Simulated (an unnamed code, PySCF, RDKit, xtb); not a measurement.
# Isomers of C4H7BrOSi, a sample narrowed down, part 2 of 2

A sample of isomers of C4H7BrOSi is drawn. Aim: find which of them has the lowest free energy at 298.15 K, then its properties. The sample is small against all isomers, and the most stable one of this formula need not be in it.

xtb, the unnamed code and PySCF; isolated molecules. Earlier steps stand in the parts before.

## (10) c074b at MP2/def2-TZVPP

File input.yaml:

```yaml
crystal:
  periodic: [false, false, false]
  atoms:
    - {symbol: C, position_ang: [1.782526, 1.807207, -0.214846]}
    - {symbol: C, position_ang: [1.796475, 1.087555, -1.348667]}
    - {symbol: C, position_ang: [1.165738, -0.219365, -1.502762]}
    - {symbol: C, position_ang: [1.189097, -0.931321, -2.647392]}
    - {symbol: Br, position_ang: [2.759188, -1.620040, 1.690218]}
    - {symbol: O, position_ang: [0.497402, -0.679080, -0.389662]}
    - {symbol: Si, position_ang: [0.897895, -2.007643, 0.528304]}
    - {symbol: H, position_ang: [1.278885, 1.435484, 0.681406]}
    - {symbol: H, position_ang: [2.274677, 2.781307, -0.159333]}
    - {symbol: H, position_ang: [2.300001, 1.469642, -2.243452]}
    - {symbol: H, position_ang: [1.709291, -0.536626, -3.521681]}
    - {symbol: H, position_ang: [0.684372, -1.896335, -2.729525]}
    - {symbol: H, position_ang: [1.152857, -3.197094, -0.325118]}
    - {symbol: H, position_ang: [-0.227031, -2.193653, 1.471754]}
basis:
  gaussian: {orbitals: def2-TZVPP}
correlation: {method: mp2, frozen_orbitals: {Br: 9, C: 1, H: 0, O: 1, Si: 5}}
```

On the command line:

```sh
dft run input.yaml --threads 4 --pin off --max-ram 7830MiB --events-out events.jsonl --progress --plain --runs-dir runs
```

Output:

```text
Warning: RAYON_NUM_THREADS=4 ignored (pool sized by the plan → 4); use --threads N
Functional definition: HF
  name "HF"
  exchange = exact_x
  correlation = 0
2084 factors; integrals over basis functions are off by at most 7.5e-4 eV
mean field evaluation 1: about -84130.3016 eV, gradient 4.1e1 eV
mean field evaluation 2: about -84130.7409 eV, gradient 4.1e1 eV
mean field evaluation 4: about -84135.1418 eV, gradient 5.6e0 eV
mean field evaluation 8: about -84135.2314 eV, gradient 3.4e-1 eV
mean field evaluation 16: about -84135.2321 eV, gradient 1.9e-6 eV
mean field -84135.23209979 eV, -3091.9127507588 hartree, gradient 1.9e-6 eV, S^2 0.000000; 0 other end points of the search recorded, 0 dependent functions left out; unrestricted orbitals would lower it
19 core orbitals not correlated: weight in the atoms' cores, before any rotation towards them, 1.000 or more for the frozen orbitals, at most 0.000 for the correlated occupied ones
reference -84135.23209979 eV, -3091.9127507588 hartree; 25, 25 occupied and 299, 299 virtual orbitals, 2084 factors
second order -34.53134356 eV of doubles, -0.00000000 eV of singles
Total energy: -84169.76344335 eV, -3093.1817542284 hartree
```

Run time: 13 s. Hardware: 4 threads of Arm Neoverse V2, shared host; peak memory 1.3 GiB.

## (11) c806a at CCSD(T)/def2-SVP

File input.yaml:

```yaml
crystal:
  periodic: [false, false, false]
  atoms:
    - {symbol: C, position_ang: [1.439344, 3.149382, 0.258203]}
    - {symbol: C, position_ang: [0.585385, 1.928283, 0.304396]}
    - {symbol: C, position_ang: [0.667145, 0.803554, -0.454660]}
    - {symbol: C, position_ang: [1.673596, 0.603037, -1.512943]}
    - {symbol: Br, position_ang: [-1.939318, -0.754869, -1.958241]}
    - {symbol: O, position_ang: [1.718597, -0.414095, -2.178083]}
    - {symbol: Si, position_ang: [-0.535257, -0.623409, -0.224728]}
    - {symbol: H, position_ang: [2.237938, 3.116334, -0.492452]}
    - {symbol: H, position_ang: [1.894512, 3.323267, 1.248475]}
    - {symbol: H, position_ang: [0.809237, 4.033946, 0.061070]}
    - {symbol: H, position_ang: [-0.212108, 1.967805, 1.061867]}
    - {symbol: H, position_ang: [2.411872, 1.426482, -1.692012]}
    - {symbol: H, position_ang: [0.150903, -1.931423, -0.071720]}
    - {symbol: H, position_ang: [-1.355140, -0.323594, 0.984380]}
basis:
  gaussian:
    orbitals: def2-SVP
correlation:
  method: ccsd_t
  frozen_orbitals: {Br: 9, C: 1, H: 0, O: 1, Si: 5}
```

On the command line:

```sh
dft run input.yaml --threads 4 --pin off --max-ram 7830MiB --events-out events.jsonl --progress --plain --runs-dir runs
```

Output, shortened:

```text
Warning: RAYON_NUM_THREADS=4 ignored (pool sized by the plan → 4); use --threads N
[... 2 set-up lines as earlier in the session ...]
[...]
1546 factors; integrals over basis functions are off by at most 1.5e-3 eV
[...]
mean field -84116.03785108 eV, -3091.2073751290 hartree, gradient 2.4e-6 eV, S^2 0.000000; 0 other end points of the search recorded, 0 dependent functions left out; unrestricted orbitals would lower it
19 core orbitals not correlated: weight in the atoms' cores, before any rotation towards them, 1.000 or more for the frozen orbitals, at most 0.000 for the correlated occupied ones
reference -84116.03785108 eV, -3091.2073751290 hartree; 25, 25 occupied and 111, 111 virtual orbitals, 1546 factors
second order -28.27128022 eV of doubles, -0.00000000 eV of singles
cycle   1  -28.78528501 eV  change   -5.1e-1 eV  update   1.3e-1
[...]
cycle   9  -29.76550118 eV  change   -5.6e-5 eV  update   5.8e-5
perturbative correction -0.99608212 eV, -0.0366053426 hartree
Total energy: -84146.79943438 eV, -3092.3378424643 hartree
```

Run time: 50 s. Hardware: 4 threads of Arm Neoverse V2, shared host; peak memory 1.5 GiB.

For c074b, c806a, c410b the log finds that unrestricted Hartree-Fock orbitals lie lower, a sign to watch the closed-shell reference there.

## (12) The ranking

Energies in kcal/mol from c074b; G adds the thermal terms to the CCSD(T)/def2-SVP + MP2/def2-TZVPP - MP2/def2-SVP energy. The columns left of the relaxed level are at the tight-binding geometries.

```tsv
label	SMILES	spin	GFN2-xTB	HF/STO-3G	r2SCAN-D4/def2-SVP	r2SCAN-D4/def2-SVP, relaxed	HF/def2-SVP	MP2/def2-SVP	CCSD(T)/def2-SVP + MP2/def2-TZVPP - MP2/def2-SVP	G	share at equilibrium	T1
c074b	C=CC(=C)O[SiH2]Br	singlet	0.0	0.0	0.0	0.0	0.0	0.0	0.0	0.0	100.0 %	0.011
c806a	C/C=C(\C=O)[SiH2]Br	singlet	32.0	-7.9	8.1	9.4	10.7	8.1	14.8	14.3	< 0.1 %	0.013
c410b	C=C(CC=O)[SiH2]Br	singlet	32.1	-1.3	12.5	13.4	14.7	11.2	17.2	17.8	< 0.1 %	0.012
```

Lowest found: c074b, `C=CC(=C)O[SiH2]Br`, a singlet. Bond lengths: C1–C2 1.343 Å, C2–C3 1.459 Å, C3–C4 1.348 Å, C3–O6 1.377 Å, Br5–Si7 2.228 Å, O6–Si7 1.664 Å, C1–H8 1.093 Å, C1–H9 1.093 Å, C2–H10 1.096 Å, C4–H11 1.091 Å, C4–H12 1.092 Å, Si7–H13 1.486 Å, Si7–H14 1.480 Å. Some angles: C1–C2–C3 124.4°, C2–C3–C4 123.7°, C2–C3–O6 115.0°, C4–C3–O6 121.2°, C3–O6–Si7 126.6°, Br5–Si7–O6 110.5°, C1–C2–H10 120.5°, C3–C2–H10 115.1°, C2–C1–H8 121.0°, C2–C1–H9 121.1°.

```xyz
14

C     1.7825    1.8072   -0.2148
C     1.7965    1.0876   -1.3487
C     1.1657   -0.2194   -1.5028
C     1.1891   -0.9313   -2.6474
Br    2.7592   -1.6200    1.6902
O     0.4974   -0.6791   -0.3897
Si    0.8979   -2.0076    0.5283
H     1.2789    1.4355    0.6814
H     2.2747    2.7813   -0.1593
H     2.3000    1.4696   -2.2435
H     1.7093   -0.5366   -3.5217
H     0.6844   -1.8963   -2.7295
H     1.1529   -3.1971   -0.3251
H    -0.2270   -2.1937    1.4718
```

## (13) Density, orbitals and dipole (PBE0/def2-SVPD)

File input.yaml:

```yaml
crystal:
  periodic: [false, false, false]
  atoms:
    - {symbol: C, position_ang: [1.782526, 1.807207, -0.214846]}
    - {symbol: C, position_ang: [1.796475, 1.087555, -1.348667]}
    - {symbol: C, position_ang: [1.165738, -0.219365, -1.502762]}
    - {symbol: C, position_ang: [1.189097, -0.931321, -2.647392]}
    - {symbol: Br, position_ang: [2.759188, -1.620040, 1.690218]}
    - {symbol: O, position_ang: [0.497402, -0.679080, -0.389662]}
    - {symbol: Si, position_ang: [0.897895, -2.007643, 0.528304]}
    - {symbol: H, position_ang: [1.278885, 1.435484, 0.681406]}
    - {symbol: H, position_ang: [2.274677, 2.781307, -0.159333]}
    - {symbol: H, position_ang: [2.300001, 1.469642, -2.243452]}
    - {symbol: H, position_ang: [1.709291, -0.536626, -3.521681]}
    - {symbol: H, position_ang: [0.684372, -1.896335, -2.729525]}
    - {symbol: H, position_ang: [1.152857, -3.197094, -0.325118]}
    - {symbol: H, position_ang: [-0.227031, -2.193653, 1.471754]}
basis:
  gaussian: {orbitals: def2-SVPD}
hamiltonian: {xc: pbe0}
output: {forces: true, orbitals: {seedname: orbitals}}
```

On the command line:

```sh
dft run input.yaml --threads 4 --pin off --max-ram 7830MiB --events-out events.jsonl --progress --plain --runs-dir runs
```

Output, shortened:

```text
Warning: RAYON_NUM_THREADS=4 ignored (pool sized by the plan → 4); use --threads N
Functional definition: PBE0
  name "PBE0"
[...]
2207 factors; integrals over basis functions are off by at most 9.0e-4 eV
[...]
mean field -84200.18882234 eV, -3094.2998662831 hartree, gradient 1.4e-5 eV, S^2 0.000000; 0 other end points of the search recorded, 0 dependent functions left out
[...]
reference -84200.18886768 eV, -3094.2998679495 hartree; 44, 44 occupied and 180, 180 virtual orbitals, 2207 factors
Total energy: -84200.18886768 eV, -3094.2998679495 hartree
Atom 0 at     1.782526     1.807207    -0.214846 Å, force     0.000689    -0.111467    -0.177135 eV/Å
Atom 1 at     1.796475     1.087555    -1.348667 Å, force     0.024980     0.198873     0.138721 eV/Å
Atom 2 at     1.165738    -0.219365    -1.502762 Å, force    -0.117766    -0.317105     0.025810 eV/Å
Atom 3 at     1.189097    -0.931321    -2.647392 Å, force    -0.022560     0.152354     0.201983 eV/Å
Atom 4 at     2.759188    -1.620040     1.690218 Å, force     0.009634    -0.025247     0.016553 eV/Å
Atom 5 at     0.497402    -0.679080    -0.389662 Å, force     0.102977     0.143384    -0.280895 eV/Å
Atom 6 at     0.897895    -2.007643     0.528304 Å, force    -0.004151    -0.072505    -0.026502 eV/Å
Atom 7 at     1.278885     1.435484     0.681406 Å, force     0.046576     0.046576    -0.078768 eV/Å
Atom 8 at     2.274677     2.781307    -0.159333 Å, force    -0.042804    -0.084114    -0.014592 eV/Å
Atom 9 at     2.300001     1.469642    -2.243452 Å, force    -0.034160    -0.014898     0.090507 eV/Å
Atom 10 at     1.709291    -0.536626    -3.521681 Å, force    -0.036287    -0.041433     0.065857 eV/Å
Atom 11 at     0.684372    -1.896335    -2.729525 Å, force     0.048118     0.085495     0.007437 eV/Å
Atom 12 at     1.152857    -3.197094    -0.325118 Å, force     0.024539     0.018671     0.007302 eV/Å
Atom 13 at    -0.227031    -2.193653     1.471754 Å, force     0.000215     0.021415     0.023723 eV/Å
Dipole moment:    -0.063577    -0.047310    -0.191470 e Å
```

Run time: 7.5 s. Hardware: 4 threads of Arm Neoverse V2, shared host; peak memory 0.9 GiB.

## (14) Electronic excitations (TD-PBE0/def2-SVPD)

An in-house driver calls PySCF's response routines at TD-PBE0/def2-SVPD; it has no typed input.

Output:

```text
coarse grid: 56952 points
cycle   1  E = -3094.2182858036  dE = -3.458e-01  |g| = 6.252e-01  |ddm| = 6.227e+00
cycle   2  E = -3094.1233913449  dE =  9.489e-02  |g| = 9.422e-01  |ddm| = 2.669e+00
cycle   3  E = -3094.2959157530  dE = -1.725e-01  |g| = 1.317e-01  |ddm| = 1.587e+00
cycle   4  E = -3094.2991980730  dE = -3.282e-03  |g| = 5.135e-02  |ddm| = 2.525e-01
cycle   5  E = -3094.2998049720  dE = -6.069e-04  |g| = 1.825e-02  |ddm| = 9.400e-02
cycle   6  E = -3094.2998921594  dE = -8.719e-05  |g| = 5.020e-03  |ddm| = 3.486e-02
cycle   7  E = -3094.2998983084  dE = -6.149e-06  |g| = 7.842e-04  |ddm| = 8.901e-03
final grid: 118648 points
cycle   8  E = -3094.2999331062  dE =  5.574e-08  |g| = 1.087e-03  |ddm| = 1.212e-02
cycle   9  E = -3094.2999325268  dE =  5.793e-07  |g| = 1.785e-03  |ddm| = 4.827e-03
cycle  10  E = -3094.2999334343  dE = -9.075e-07  |g| = 1.962e-04  |ddm| = 2.993e-03
cycle  11  E = -3094.2999334442  dE = -9.914e-09  |g| = 2.438e-05  |ddm| = 2.969e-04
cycle  12  E = -3094.2999334443  dE = -1.055e-10  |g| = 1.071e-05  |ddm| = 5.518e-05
converged SCF energy = -3094.2999334443

Static polarisability (au): isotropic 101.836, principal 81.269 98.924 125.316

Singlet excitations
state   eV       nm        f      main configurations
  1   5.4839    226.1   0.38075   H->L 0.89
  2   5.8528    211.8   0.05053   H->L+1 0.94
  3   5.9705    207.7   0.01795   H->L+2 0.96
  4   6.4246    193.0   0.00544   H-1->L 0.91
  5   6.5382    189.6   0.06829   H-2->L 0.59, H-4->L 0.15, H-3->L 0.11
  6   6.6211    187.3   0.00168   H->L+3 0.86
  7   6.7444    183.8   0.00576   H-3->L 0.64, H-2->L 0.22
  8   6.8297    181.5   0.00612   H-4->L 0.62, H-3->L 0.08

Triplet excitations (Tamm-Dancoff, eV): 3.0351 4.7940 5.7440
```

The roots found:

```tsv
excited state	energy (eV)	strength
1	5.484	0.3807
2	5.853	0.0505
3	5.971	0.0180
4	6.425	0.0054
5	6.538	0.0683
6	6.621	0.0017
7	6.744	0.0058
8	6.830	0.0061
```

## (15) NMR shieldings (GIAO PBE0/pcSseg-1)

An in-house driver calls PySCF's response routines at GIAO PBE0/pcSseg-1; it has no typed input.

Output:

```text
coarse grid: 56952 points
cycle   1  E = -3094.4503102817  dE = -4.345e-01  |g| = 9.338e-01  |ddm| = 3.527e+00
cycle   2  E = -3094.3570479635  dE =  9.326e-02  |g| = 1.029e+00  |ddm| = 1.216e+00
cycle   3  E = -3094.5276622569  dE = -1.706e-01  |g| = 2.969e-01  |ddm| = 9.521e-01
cycle   4  E = -3094.5415351500  dE = -1.387e-02  |g| = 7.708e-02  |ddm| = 2.424e-01
cycle   5  E = -3094.5427422943  dE = -1.207e-03  |g| = 3.252e-02  |ddm| = 8.537e-02
cycle   6  E = -3094.5430016770  dE = -2.594e-04  |g| = 7.070e-03  |ddm| = 3.043e-02
cycle   7  E = -3094.5430148752  dE = -1.320e-05  |g| = 1.493e-03  |ddm| = 7.499e-03
cycle   8  E = -3094.5430152417  dE = -3.666e-07  |g| = 5.629e-04  |ddm| = 1.691e-03
final grid: 118648 points
cycle   9  E = -3094.5430870909  dE =  6.564e-08  |g| = 9.198e-04  |ddm| = 2.808e-03
cycle  10  E = -3094.5430866623  dE =  4.287e-07  |g| = 1.571e-03  |ddm| = 2.195e-03
cycle  11  E = -3094.5430873018  dE = -6.395e-07  |g| = 1.310e-04  |ddm| = 1.358e-03
cycle  12  E = -3094.5430873053  dE = -3.526e-09  |g| = 1.384e-05  |ddm| = 1.192e-04
cycle  13  E = -3094.5430873053  dE = -2.092e-11  |g| = 9.861e-06  |ddm| = 2.120e-05
converged SCF energy = -3094.5430873053

GIAO shielding tensors (ppm)
atom      isotropic    diamagn.    paramagn.     s11        s22        s33       span
  0 C       57.183     255.686    -198.503    -55.257     55.035    171.773    227.030
  1 C       43.408     255.661    -212.253    -69.840     57.227    142.837    212.677
  2 C       19.390     247.595    -228.205    -92.758     50.429    100.500    193.258
  3 C       78.783     253.528    -174.745    -13.802     98.410    151.740    165.542
  4 Br    2551.581    3125.482    -573.901   2129.064   2683.087   2842.592    713.528
  5 O      206.466     403.813    -197.347    152.276    160.510    306.611    154.334
  6 Si     356.961     878.473    -521.512    327.351    350.035    393.498     66.147
  7 H       25.224      33.222      -7.998     21.187     25.075     29.411      8.223
  8 H       25.615      27.772      -2.157     23.456     25.315     28.073      4.617
  9 H       24.911      29.398      -4.487     22.586     24.345     27.802      5.215
 10 H       26.489      28.672      -2.182     24.515     24.920     30.033      5.518
 11 H       26.300      30.752      -4.451     23.275     24.550     31.076      7.800
 12 H       25.465      27.769      -2.305     20.964     24.373     31.056     10.093
 13 H       25.660      29.160      -3.499     21.363     23.844     31.775     10.411
```

Isotropic shieldings (absolute, not shifts; non-relativistic, which misses 10 ppm and more beside bromine and heavier atoms):

```tsv
atoms	shielding (ppm)
C1	57.2
C2	43.4
C3	19.4
C4	78.8
Br5	2551.6
O6	206.5
Si7	357.0
H8	25.22
H9	25.61
H10	24.91
H11	26.49
H12	26.30
H13	25.46
H14	25.66
```

## (16) The cation at the same geometry (PBE0/def2-SVPD)

input.yaml, as its differences from that of step 13:

```diff
@@ -1 +1,4 @@
+basis:
+  gaussian:
+    orbitals: def2-SVPD
 crystal:
@@ -17,5 +20,7 @@
     - {symbol: H, position_ang: [-0.227031, -2.193653, 1.471754]}
-basis:
-  gaussian: {orbitals: def2-SVPD}
-hamiltonian: {xc: pbe0}
-output: {forces: true, orbitals: {seedname: orbitals}}
+total_charge: 1
+magnetization:
+  spin_polarized: true
+  initial_magnetization: 1
+hamiltonian:
+  xc: pbe0
```

On the command line:

```sh
dft run input.yaml --threads 4 --pin off --max-ram 7830MiB --events-out events.jsonl --progress --plain --runs-dir runs
```

Output:

```text
Warning: RAYON_NUM_THREADS=4 ignored (pool sized by the plan → 4); use --threads N
[... 2 set-up lines as earlier in the session ...]
  parameter a = 0.25
  parameter kappa = 0.804
  parameter beta = 0.06672455060314922
  exchange = (1 - a)*pbe_x(kappa = kappa, mu = beta*pi^2/3) + a*exact_x
  correlation = pbe_c(beta = beta)
2031 factors; their error is unknown
mean field evaluation 1: about -84175.4110 eV, gradient 5.4e1 eV
mean field evaluation 2: about -84096.6554 eV, gradient 1.3e2 eV
mean field evaluation 4: about -84188.3987 eV, gradient 1.9e1 eV
mean field evaluation 8: about -84191.3246 eV, gradient 7.1e-1 eV
mean field evaluation 16: about -84191.5203 eV, gradient 7.3e-3 eV
mean field evaluation 32: about -84191.3426 eV, gradient 1.8e0 eV
mean field -84191.52034309 eV, -3093.9813055464 hartree, gradient 1.6e-5 eV, S^2 0.775267; 3 other end points of the search recorded, 0 dependent functions left out
reference -84191.52039112 eV, -3093.9813073115 hartree; 44, 43 occupied and 180, 181 virtual orbitals, 2031 factors
Total energy: -84191.52039112 eV, -3093.9813073115 hartree
```

Run time: 16 s. Hardware: 4 threads of Arm Neoverse V2, shared host; peak memory 1.2 GiB.

Difference from the parent: 8.67 eV.

## (17) The anion at the same geometry (PBE0/def2-SVPD)

input.yaml, as its differences from that of step 16:

```diff
@@ -1,4 +1 @@
-basis:
-  gaussian:
-    orbitals: def2-SVPD
 crystal:
@@ -20,3 +17,6 @@
     - {symbol: H, position_ang: [-0.227031, -2.193653, 1.471754]}
-total_charge: 1
+basis:
+  gaussian:
+    orbitals: def2-SVPD
+total_charge: -1
 magnetization:
@@ -26 +26,3 @@
   xc: pbe0
+scf:
+  lower_state_search: "off"
```

On the command line:

```sh
dft run input.yaml --threads 4 --pin off --max-ram 7830MiB --events-out events.jsonl --progress --plain --runs-dir runs
```

Output, shortened:

```text
Warning: RAYON_NUM_THREADS=4 ignored (pool sized by the plan → 4); use --threads N
[... 2 set-up lines as earlier in the session ...]
[...]
2031 factors; their error is unknown
[...]
mean field -84199.67159962 eV, -3094.2808586986 hartree, gradient 4.3e-6 eV, S^2 0.756853; 0 other end points of the search recorded, 0 dependent functions left out
reference -84199.67164692 eV, -3094.2808604371 hartree; 45, 44 occupied and 179, 180 virtual orbitals, 2031 factors
Total energy: -84199.67164692 eV, -3094.2808604371 hartree
Checks for a lower state left out: stability, starts, cluster_reference, orbital_swaps, neighbouring_geometries, increment
```

It took 9.6 s on 4 threads of Arm Neoverse V2, shared host; peak memory 1 GiB.

Parent less the species with the added electron: -0.52 eV. The extra electron isn't bound at this geometry, so the number measures the basis, not the molecule.

## (18) The triplet at the same geometry (PBE0/def2-SVPD)

File input.yaml:

```yaml
crystal:
  periodic: [false, false, false]
  atoms:
    - symbol: C
      position_ang: [1.782526, 1.807207, -0.214846]
    - symbol: C
      position_ang: [1.796475, 1.087555, -1.348667]
    - symbol: C
      position_ang: [1.165738, -0.219365, -1.502762]
    - symbol: C
      position_ang: [1.189097, -0.931321, -2.647392]
    - symbol: Br
      position_ang: [2.759188, -1.620040, 1.690218]
    - symbol: O
      position_ang: [0.497402, -0.679080, -0.389662]
    - symbol: Si
      position_ang: [0.897895, -2.007643, 0.528304]
    - symbol: H
      position_ang: [1.278885, 1.435484, 0.681406]
    - symbol: H
      position_ang: [2.274677, 2.781307, -0.159333]
    - symbol: H
      position_ang: [2.300001, 1.469642, -2.243452]
    - symbol: H
      position_ang: [1.709291, -0.536626, -3.521681]
    - symbol: H
      position_ang: [0.684372, -1.896335, -2.729525]
    - symbol: H
      position_ang: [1.152857, -3.197094, -0.325118]
    - symbol: H
      position_ang: [-0.227031, -2.193653, 1.471754]
basis:
  gaussian:
    orbitals: def2-SVPD
magnetization:
  spin_polarized: true
  initial_magnetization: 2
hamiltonian:
  xc: pbe0
```

On the command line:

```sh
dft run input.yaml --threads 4 --pin off --max-ram 7830MiB --events-out events.jsonl --progress --plain --runs-dir runs
```

Output, shortened:

```text
Warning: RAYON_NUM_THREADS=4 ignored (pool sized by the plan → 4); use --threads N
[... 7 set-up lines as earlier in the session ...]
2031 factors; their error is unknown
mean field evaluation 1: about -84178.5970 eV, gradient 5.0e1 eV
mean field evaluation 2: about -84002.5754 eV, gradient 1.6e2 eV
mean field evaluation 4: about -84196.2759 eV, gradient 1.0e1 eV
mean field evaluation 8: about -84196.8951 eV, gradient 3.5e-1 eV
mean field evaluation 16: about -84197.0908 eV, gradient 3.4e-2 eV
mean field evaluation 32: about -84196.9333 eV, gradient 1.0e0 eV
mean field -84197.09094553 eV, -3094.1860214101 hartree, gradient 3.0e-5 eV, S^2 2.008861; 2 other end points of the search recorded, 0 dependent functions left out
reference -84197.09099128 eV, -3094.1860230914 hartree; 45, 43 occupied and 179, 181 virtual orbitals, 2031 factors
Total energy: -84197.09099128 eV, -3094.1860230914 hartree
```

Run time: 17 s. Hardware: 4 threads of Arm Neoverse V2, shared host; peak memory 1.2 GiB.

It lies 3.10 eV above the singlet.

## (19) Results

The summary covers parts 1 to 2.

| quantity | value |
| --- | --- |
| lowest structure found | C=CC(=C)O[SiH2]Br, singlet |
| next finalist | C/C=C(\C=O)[SiH2]Br, singlet, 14.3 kcal/mol higher in G |
| share at equilibrium, among the finalists | 100.0 % |
| funnel | 27 starts, 26 minima at GFN2-xTB, 6 screening runs, 3 relaxed, 3 ranked |
| dipole moment (PBE0/def2-SVPD) | 1.00 D |
| HOMO energy (PBE0/def2-SVPD) | -6.85 eV |
| LUMO energy (PBE0/def2-SVPD) | -1.13 eV |
| HOMO–LUMO gap (PBE0/def2-SVPD) | 5.72 eV |
| lowest excitation (TD-PBE0/def2-SVPD) | 5.48 eV (f = 0.381) |
| lowest triplet excitation, same level, Tamm-Dancoff | 3.04 eV |
| vertical ionisation energy | 8.67 eV |
| vertical electron affinity | -0.52 eV (unbound: the value depends on the basis) |
| vertical triplet less singlet | +3.10 eV |

**Reading.** The search ends on `C=CC(=C)O[SiH2]Br`. The margin of 14.3 kcal/mol over the next finalist is beyond the usual error of the last level; it says nothing of structures that weren't ranked. GFN2-xTB, r2SCAN-D4/def2-SVP, r2SCAN-D4/def2-SVP, relaxed, HF/def2-SVP and MP2/def2-SVP already put its bonding pattern lowest among the structures in one piece; HF/STO-3G favours the singlet C/C=C(\C=O)[SiH2]Br. Lowest found is not proven lowest: the search is finite, and each finalist counts with one conformer. Only 12 drawn patterns were tried, so whole families of isomers are missing, and the result ranks this sample alone.
